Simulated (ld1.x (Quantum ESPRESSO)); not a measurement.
# An RRKJ potential for zinc, from input to tests

Task: generate the file, and judge it by its errors in other configurations, its logarithmic derivatives, its ghosts and its cutoff.

Method: ld1.x (Quantum ESPRESSO) 7.5, PBE, scalar-relativistic.

## Step 1: The design

The settings as typed:

| Item | Value |
| --- | --- |
| element | zinc (Zn, Z = 30) |
| type | norm-conserving RRKJ (Kleinman–Bylander form) |
| frozen core | [Ar] |
| valence charge | 12 |
| reference configuration | 3d10 4s2 4p0 |
| partial waves | 4p (bound, empty): rc 2.15 bohr; 3d (bound): rc 0.65 bohr; 4s (bound): rc 1.95 bohr |
| local potential | the s channel |
| core correction | Bessel-smoothed model core inside 0.50 bohr |

The nodes and maxima of the atom's own shells, from an earlier all-electron run, set the scale for the radii.

All-electron outer shells of the reference configuration (PBE, scalar-relativistic, ld1.x):

| shell | level (eV) | outermost node (bohr) | outermost maximum (bohr) |
| --- | --- | --- | --- |
| 3s | -129.23 | 0.28 | 0.59 |
| 3p | -83.40 | 0.25 | 0.59 |
| 3d | -10.14 | – | 0.57 |
| 4s | -5.98 | 0.85 | 2.09 |
| 4p | -1.12 | 0.92 | 3.08 |

## Step 2: Generation

Input file Zn.in:

```
 &input
   title='Zn', zed=30., rel=1, dft='PBE', iswitch=3,
   config='[Ar] 3d10 4s2 4p0',
   nld=3, rlderiv=2.35, eminld=-3.0, emaxld=5.0, deld=0.02
 /
 &inputp
   pseudotype=2, tm=.false., lloc=0,
   nlcc=.true., new_core_ps=.true., rcore=0.50,
   file_pseudopw='Zn.UPF', file_wfcaegen='ae.wfc', file_wfcncgen='nc.wfc', file_beta='beta', file_chi='chi'
 /
3
4P  2  1   0.00   0.00  2.15  2.15  0.0
3D  3  2  10.00   0.00  0.65  0.65  0.0
4S  1  0   2.00   0.00  1.95  1.95  0.0
 &test
   configts(1)='3d10 4s2 4p0'
 /
```

Run with:

```console
$ ld1.x < Zn.in > Zn.out
```

Output in Zn.out (without the banner and most projector matrices):

```text
     Program LD1 v.7.5
     --------------------------- All-electron run ----------------------------

     Zn
     scalar relativistic calculation

     atomic number is 30.00
     dft =PBE   lsd =0 sic =0 latt =0  beta=0.20 tr2=1.0E-14
     Exchange-correlation= PBE
                           (   1   4   3   4   0   0   0)
     mesh =1201 r(mesh) =  99.36527 a.u. xmin = -7.00 dx = 0.01250
     1 Ry =  13.60569312 eV, c = 137.03599908

     n l     nl                  e(Ry)          e(Ha)          e(eV)
     1 0     1S 1( 2.00)      -700.1289      -350.0645     -9525.7391
     2 0     2S 1( 2.00)       -85.1358       -42.5679     -1158.3320
     2 1     2P 1( 6.00)       -73.7947       -36.8974     -1004.0284
     3 0     3S 1( 2.00)        -9.4984        -4.7492      -129.2320
     3 1     3P 1( 6.00)        -6.1299        -3.0650       -83.4022
     3 2     3D 1(10.00)        -0.7453        -0.3726       -10.1401
     4 0     4S 1( 2.00)        -0.4394        -0.2197        -5.9784
     4 1     4P 1( 0.00)        -0.0820        -0.0410        -1.1157

     final scf error:  2.0E-15 reached in  27 iterations

     Etot =   -3592.040867 Ry,   -1796.020433 Ha,  -48872.205716 eV

     Ekin =    3649.231452 Ry,    1824.615726 Ha,   49650.323265 eV
     Encl =   -8655.752198 Ry,   -4327.876099 Ha, -117767.508157 eV
     Eh   =    1557.506062 Ry,     778.753031 Ha,   21190.949512 eV
     Exc  =    -143.026182 Ry,     -71.513091 Ha,   -1945.970336 eV

     normalization and overlap integrals

     s(1S/1S) =  1.000000  <r> =   0.0503  <r2> =    0.0034  r(max) =   0.0329
     s(2S/2S) =  1.000000  <r> =   0.2262  <r2> =    0.0604  r(max) =   0.1894
     s(2P/2P) =  1.000000  <r> =   0.1983  <r2> =    0.0482  r(max) =   0.1513
     s(3S/3S) =  1.000000  <r> =   0.6810  <r2> =    0.5360  r(max) =   0.5908
     s(3P/3P) =  1.000000  <r> =   0.7133  <r2> =    0.6015  r(max) =   0.5908
     s(3D/3D) =  1.000000  <r> =   0.9115  <r2> =    1.1324  r(max) =   0.5691
     s(4S/4S) =  1.000000  <r> =   2.6547  <r2> =    8.2934  r(max) =   2.0882
     s(4P/4P) =  1.000000  <r> =   4.3426  <r2> =   23.2889  r(max) =   3.0765

     ------------------------ End of All-electron run ------------------------

     --------------------- Generating NC pseudopotential ---------------------

      Generating local pot.: lloc=0, matching radius rcloc =   1.9500

      Computing core charge for nlcc:

       r > 0.50 : true rho core
      Core charge pseudized with two Bessel functions
      Integrated core pseudo-charge :   9.08

      Wfc   4P  rcut= 2.168  Estimated cut-off energy=       36.29 Ry
      This function has    0 nodes for 0 < r <    2.168

      Wfc   3D  rcut= 0.653  Estimated cut-off energy=      540.68 Ry
      This function has    0 nodes for 0 < r <    0.653

     ------------------- End of pseudopotential generation -------------------

     [... the all-electron block is printed once more ...]


     Computing logarithmic derivative in   2.35154
     Computing logarithmic derivative in   2.35154
     Computing the partial wave expansion
       no projector for channel:   0
     R is outside the sphere for l=    1 j= 0.00
     R is outside the sphere for l=    2 j= 0.00

     ---------------------- Testing the pseudopotential ----------------------

     Zn
     scalar relativistic calculation

     atomic number is 30.00   valence charge is 12.00
     dft =PBE   lsd =0 sic =0 latt =0  beta=0.20 tr2=1.0E-14
     mesh =1201 r(mesh) =  99.36527 xmin = -7.00 dx = 0.01250

     n l     nl             e AE (Ry)        e PS (Ry)    De AE-PS (Ry)
     3 2     3D   1(10.00)       -0.74529       -0.74529        0.00000
     1 0     4S   1( 2.00)       -0.43941       -0.43941        0.00000
     2 1     4P   1( 0.00)       -0.08200       -0.08200       -0.00000

     eps = 1.1E-15  iter = 15

     Etot =   -3592.040867 Ry,   -1796.020433 Ha,  -48872.205716 eV
     Etotps =  -147.241684 Ry,     -73.620842 Ha,   -2003.325168 eV

     Ekin =     208.971556 Ry,     104.485778 Ha,    2843.202858 eV
     Encl =    -195.804388 Ry,     -97.902194 Ha,   -2664.054415 eV
     Ehrt =     122.309007 Ry,      61.154503 Ha,    1664.098812 eV
     Ecxc =     -45.884423 Ry,     -22.942211 Ha,    -624.289378 eV
     (Ecc =     -19.414636 Ry,      -9.707318 Ha,    -264.149578 eV)
     Epseu=    -236.833435 Ry,    -118.416718 Ha,   -3222.283044 eV

     ---------------------- End of pseudopotential test ----------------------
```

Run time: 1.1 s. Hardware: 1 thread of Neoverse-V2, shared host. (Generation and the later configuration tests together.)

Partial waves on a coarse radial grid (AE all-electron, PS pseudo):

| r (bohr) | 4p AE | 4p PS |
| --- | --- | --- |
| 0.108 | 0.0921 | 0.0006 |
| 0.215 | 0.0302 | 0.0027 |
| 0.322 | -0.0769 | 0.0067 |
| 0.430 | -0.1430 | 0.0135 |
| 0.538 | -0.1567 | 0.0240 |
| 0.645 | -0.1330 | 0.0387 |
| 0.752 | -0.0881 | 0.0581 |
| 0.860 | -0.0329 | 0.0824 |
| 0.968 | 0.0251 | 0.1110 |
| 1.075 | 0.0813 | 0.1427 |
| 1.182 | 0.1342 | 0.1765 |
| 1.290 | 0.1834 | 0.2116 |
| 1.398 | 0.2278 | 0.2462 |
| 1.505 | 0.2673 | 0.2790 |
| 1.612 | 0.3024 | 0.3095 |
| 1.720 | 0.3336 | 0.3377 |
| 1.828 | 0.3610 | 0.3630 |
| 1.935 | 0.3846 | 0.3854 |
| 2.042 | 0.4050 | 0.4052 |
| 2.150 | 0.4226 | 0.4226 |
| 2.258 | 0.4375 | 0.4375 |
| 2.365 | 0.4497 | 0.4497 |
| 2.472 | 0.4597 | 0.4597 |
| 2.580 | 0.4677 | 0.4677 |
| 2.688 | 0.4738 | 0.4738 |
| 2.795 | 0.4782 | 0.4782 |

## Step 3: Transferability test

Input file Zn.test.in:

```
 &input
   title='Zn', zed=30., rel=1, dft='PBE', iswitch=2,
   config='[Ar] 3d10 4s2 4p0'
 /
 &test
   file_pseudo='Zn.UPF', nconf=8,
   configts(1)='3d10 4s2 4p0',
   configts(2)='3d10 4s1 4p0',
   configts(3)='3d10 4s0 4p0',
   configts(4)='3d9 4s0 4p0',
   configts(5)='3d8 4s0 4p0',
   configts(6)='3d9 4s2 4p1',
   configts(7)='3d10 4s1.5 4p0',
   configts(8)='3d10 4s1 4p1'
 /
```

Run with:

```console
$ ld1.x < Zn.test.in > Zn.test.out
```

Zn.test.out, the pseudopotential blocks, each with the warnings that came before it:

```text
     ---------------------- Testing the pseudopotential ----------------------

     Zn
     scalar relativistic calculation

     atomic number is 30.00   valence charge is 12.00
     dft =PBE   lsd =0 sic =0 latt =0  beta=0.20 tr2=1.0E-14
     mesh =1201 r(mesh) =  99.36527 xmin = -7.00 dx = 0.01250

     n l     nl             e AE (Ry)        e PS (Ry)    De AE-PS (Ry)
     3 2     3D   1(10.00)       -0.74529       -0.74529        0.00000
     1 0     4S   1( 2.00)       -0.43941       -0.43941        0.00000
     2 1     4P   1( 0.00)       -0.08200       -0.08200       -0.00000

     eps = 1.1E-15  iter = 18

     Etot =   -3592.040867 Ry,   -1796.020433 Ha,  -48872.205716 eV
     Etotps =  -147.241684 Ry,     -73.620842 Ha,   -2003.325171 eV

     Ekin =     208.971555 Ry,     104.485777 Ha,    2843.202848 eV
     Encl =    -195.804388 Ry,     -97.902194 Ha,   -2664.054419 eV
     Ehrt =     122.309007 Ry,      61.154503 Ha,    1664.098814 eV
     Ecxc =     -45.884423 Ry,     -22.942211 Ha,    -624.289378 eV
     (Ecc =     -19.414636 Ry,      -9.707318 Ha,    -264.149578 eV)
     Epseu=    -236.833435 Ry,    -118.416717 Ha,   -3222.283035 eV

     ---------------------- End of pseudopotential test ----------------------

     ---------------------- Testing the pseudopotential ----------------------

     Zn
     [...]
     n l     nl             e AE (Ry)        e PS (Ry)    De AE-PS (Ry)
     3 2     3D   1(10.00)       -1.45234       -1.44626       -0.00608  !
     1 0     4S   1( 1.00)       -1.02881       -1.03046        0.00165
     2 1     4P   1( 0.00)       -0.57164       -0.57262        0.00098

     eps = 5.1E-15  iter = 19

     Etot =   -3591.314101 Ry,   -1795.657050 Ha,  -48862.317563 eV
     Etotps =  -146.514187 Ry,     -73.257093 Ha,   -1993.427061 eV
     dEtot_ae =       0.726766 Ry
     dEtot_ps =       0.727498 Ry,   Delta E=      -0.000732 Ry

     [...]
     ---------------------- End of pseudopotential test ----------------------

     ---------------------- Testing the pseudopotential ----------------------

     Zn
     [...]
     n l     nl             e AE (Ry)        e PS (Ry)    De AE-PS (Ry)
     3 2     3D   1(10.00)       -2.26787       -2.25605       -0.01182  !
     1 0     4S   1( 0.00)       -1.69262       -1.69857        0.00595  !
     2 1     4P   1( 0.00)       -1.15083       -1.15518        0.00435

     eps = 2.9E-16  iter = 12

     Etot =   -3589.958585 Ry,   -1794.979293 Ha,  -48843.874834 eV
     Etotps =  -145.155035 Ry,     -72.577517 Ha,   -1974.934860 eV
     dEtot_ae =       2.082281 Ry
     dEtot_ps =       2.086649 Ry,   Delta E=      -0.004368 Ry

     [...]
     ---------------------- End of pseudopotential test ----------------------

     ---------------------- Testing the pseudopotential ----------------------

     Zn
     [...]
     n l     nl             e AE (Ry)        e PS (Ry)    De AE-PS (Ry)
     3 2     3D   1( 9.00)       -3.72772       -3.80469        0.07698  !
     1 0     4S   1( 0.00)       -2.61361       -2.62101        0.00740  !
     2 1     4P   1( 0.00)       -1.95828       -1.95354       -0.00473

     eps = 7.3E-15  iter =  9

     Etot =   -3586.979404 Ry,   -1793.489702 Ha,  -48803.341013 eV
     Etotps =  -142.148023 Ry,     -71.074012 Ha,   -1934.022382 eV
     dEtot_ae =       5.061462 Ry
     dEtot_ps =       5.093661 Ry,   Delta E=      -0.032199 Ry

     [...]
     ---------------------- End of pseudopotential test ----------------------

     Warning: n=3, l=2 expected 0 nodes, found 1
     ---------------------- Testing the pseudopotential ----------------------

     Zn
     [...]
     n l     nl             e AE (Ry)        e PS (Ry)    De AE-PS (Ry)
     3 2     3D   1( 8.00)       -5.39104       -5.60636        0.21531  !
     1 0     4S   1( 0.00)       -3.64200       -3.66729        0.02529  !
     2 1     4P   1( 0.00)       -2.88474       -2.86984       -0.01490  !

     eps = 2.9E-16  iter =  9

     Etot =   -3582.436132 Ry,   -1791.218066 Ha,  -48741.526649 eV
     Etotps =  -137.461341 Ry,     -68.730670 Ha,   -1870.256818 eV
     dEtot_ae =       9.604734 Ry
     dEtot_ps =       9.780344 Ry,   Delta E=      -0.175609 Ry

     [...]
     ---------------------- End of pseudopotential test ----------------------

     ---------------------- Testing the pseudopotential ----------------------

     Zn
     [...]
     n l     nl             e AE (Ry)        e PS (Ry)    De AE-PS (Ry)
     3 2     3D   1( 9.00)       -1.33743       -1.42045        0.08303  !
     1 0     4S   1( 2.00)       -0.63629       -0.63464       -0.00165
     2 1     4P   1( 1.00)       -0.19071       -0.18787       -0.00284

     eps = 4.9E-15  iter = 22

     Etot =   -3591.140966 Ry,   -1795.570483 Ha,  -48859.961944 eV
     Etotps =  -146.304027 Ry,     -73.152013 Ha,   -1990.567690 eV
     dEtot_ae =       0.899901 Ry
     dEtot_ps =       0.937658 Ry,   Delta E=      -0.037757 Ry

     [...]
     ---------------------- End of pseudopotential test ----------------------

     ---------------------- Testing the pseudopotential ----------------------

     Zn
     [...]
     n l     nl             e AE (Ry)        e PS (Ry)    De AE-PS (Ry)
     3 2     3D   1(10.00)       -1.08333       -1.08043       -0.00291
     1 0     4S   1( 1.50)       -0.72323       -0.72380        0.00057
     2 1     4P   1( 0.00)       -0.31180       -0.31207        0.00027

     eps = 7.3E-15  iter = 14

     Etot =   -3591.751244 Ry,   -1795.875622 Ha,  -48868.265197 eV
     Etotps =  -146.951906 Ry,     -73.475953 Ha,   -1999.382542 eV
     dEtot_ae =       0.289623 Ry
     dEtot_ps =       0.289778 Ry,   Delta E=      -0.000155 Ry

     [...]
     ---------------------- End of pseudopotential test ----------------------

     ---------------------- Testing the pseudopotential ----------------------

     Zn
     [...]
     n l     nl             e AE (Ry)        e PS (Ry)    De AE-PS (Ry)
     3 2     3D   1(10.00)       -0.90727       -0.90530       -0.00197
     1 0     4S   1( 1.00)       -0.54398       -0.54456        0.00058
     2 1     4P   1( 1.00)       -0.15440       -0.15446        0.00006

     eps = 3.9E-15  iter = 21

     Etot =   -3591.667036 Ry,   -1795.833518 Ha,  -48867.119490 eV
     Etotps =  -146.867563 Ry,     -73.433781 Ha,   -1998.234985 eV
     dEtot_ae =       0.373831 Ry
     dEtot_ps =       0.374122 Ry,   Delta E=      -0.000291 Ry

     [...]
     ---------------------- End of pseudopotential test ----------------------
```

Energies count from the reference configuration 3d10 4s2 4p0; the error is all-electron less pseudo. A star marks tests that logged a warning.

| valence configuration | charge | ΔE all-electron (eV) | error AE − PS (meV) |
| --- | --- | --- | --- |
| 3d10 4s1 4p0 | +1 | 9.888 | -10.0 |
| 3d10 4s0 4p0 | +2 | 28.331 | -59 |
| 3d9 4s0 4p0 | +3 | 68.865 | -438 |
| 3d8 4s0 4p0 * | +4 | 130.679 | -2389 |
| 3d9 4s2 4p1 | 0 | 12.244 | -514 |
| 3d10 4s1.5 4p0 | +0.5 | 3.941 | -2.1 |
| 3d10 4s1 4p1 | 0 | 5.086 | -4.0 |

## Step 4: Logarithmic derivatives

Taken from the files of the generation run. The phase is arctan(r·u′/u) with u = r·R, unwrapped, with energies in Ry. A pole is an energy at which the radial function vanishes at the test radius. The pseudo phase is shifted by a multiple of π to meet the all-electron one at the reference energy. Levels narrower than the energy grid can be missing from the poles. The last column is the largest difference on the grid between −1 and +1 Ry.

| channel | radius (bohr) | reference (Ry) | poles AE | poles PS | window around the reference with phases within 0.05 rad (Ry) | largest difference near zero (rad) |
| --- | --- | --- | --- | --- | --- | --- |
| s | 2.35 | -0.44 | 1.65 | 1.58 | below 3.5 | 0.005 |
| p | 2.35 | -0.08 | 2.87 | 2.85 | the whole range | 0.002 |
| d | 2.35 | -0.75 | -0.64 | -0.64 | below 0.7 | 0.060 |

Phases (rad) along the scan:

| E (Ry) | d AE | d PS | s AE | s PS |
| --- | --- | --- | --- | --- |
| -3.00 | 1.337 | 1.338 | 1.268 | 1.267 |
| -2.52 | 1.316 | 1.318 | 1.224 | 1.222 |
| -2.04 | 1.287 | 1.290 | 1.155 | 1.154 |
| -1.56 | 1.238 | 1.243 | 1.034 | 1.032 |
| -1.08 | 1.086 | 1.095 | 0.767 | 0.766 |
| -0.60 | -1.629 | -1.625 | 0.043 | 0.043 |
| -0.12 | -1.859 | -1.845 | -0.894 | -0.895 |
| 0.36 | -1.966 | -1.938 | -1.277 | -1.280 |
| 0.84 | -2.106 | -2.046 | -1.438 | -1.442 |
| 1.32 | -2.369 | -2.219 | -1.528 | -1.534 |
| 1.80 | -2.963 | -2.553 | -1.589 | -1.598 |
| 2.28 | -3.800 | -3.201 | -1.637 | -1.652 |
| 2.76 | -4.249 | -3.875 | -1.681 | -1.704 |
| 3.24 | -4.451 | -4.231 | -1.727 | -1.765 |
| 3.72 | -4.560 | -4.408 | -1.780 | -1.849 |
| 4.20 | -4.630 | -4.510 | -1.851 | -1.995 |
| 4.68 | -4.681 | -4.577 | -1.960 | -2.344 |

## Step 5: Plane-wave convergence, by spherical Bessel functions

A separate test, outside the generator: the pseudo-atom's Hamiltonian at the reference potential is diagonalised in spherical Bessel functions j_l(qr) that vanish at 20 bohr, with q² up to the cutoff.

All-electron valence levels (Ry): 4p -0.0820, 3d -0.7453, 4s -0.4394. The lowest levels of each channel (Ry) by cutoff; the last column sums, over occupied levels, occupation times the distance from the level at 400 Ry. A positive value at high cutoff is not a bound level.

| cutoff (Ry) | p #1 | d #1 | s #1 | f #1 | Σ f·Δε (mRy) |
| --- | --- | --- | --- | --- | --- |
| 8 | -0.0774 | 0.0658 | -0.4282 | 0.1145 | 8134.1 |
| 15 | -0.0811 | 0.0658 | -0.4365 | 0.1145 | 8117.6 |
| 25 | -0.0819 | 0.0658 | -0.4382 | 0.1145 | 8114.0 |
| 40 | -0.0820 | 0.0658 | -0.4393 | 0.1145 | 8111.6 |
| 55 | -0.0820 | 0.0657 | -0.4394 | 0.1145 | 8111.1 |
| 90 | -0.0820 | 0.0656 | -0.4394 | 0.1145 | 8109.3 |
| 120 | -0.0820 | 0.0650 | -0.4394 | 0.1145 | 8103.7 |
| 180 | -0.0820 | -0.3458 | -0.4394 | 0.1145 | 3995.3 |
| 260 | -0.0820 | -0.7012 | -0.4394 | 0.1145 | 442.0 |
| 400 | -0.0820 | -0.7454 | -0.4394 | 0.1145 | 0.0 |

The sum stays within 10 mRy only somewhere over 300 Ry and within 1 mRy only somewhere over 300 Ry. The sum leaves out empty levels, which can need more. Ghost test: no level below the all-electron spectrum of its channel (p, d, s, f tested).

## Step 6: What came out

| quantity | value |
| --- | --- |
| cutoffs for 10 and 1 mRy, occupied levels | over 300 Ry and over 300 Ry |
| bound ghosts | none found |
| largest test error (AE − PS) | -2389 meV, for 3d8 4s0 4p0 (this test logged a warning) |
| largest phase difference near zero energy, channels read | 0.060 rad |

By total energies transferability is poor: the largest error is 2389 meV on 130.7 eV, for 3d8 4s0 4p0. That test lies far up in energy; among those under 40 eV, nearer to bonding, the largest error is 514 meV. The potential is very hard: the looser tolerance needs over 300 Ry. The slowest occupied level is 3d: taken alone it needs over 300 Ry to come within 1 mRy, against 30 Ry for 4s. The Bessel-basis test finds no level below the valence levels. Of the channels read, d scatters worst near zero energy, by up to 0.06 rad.
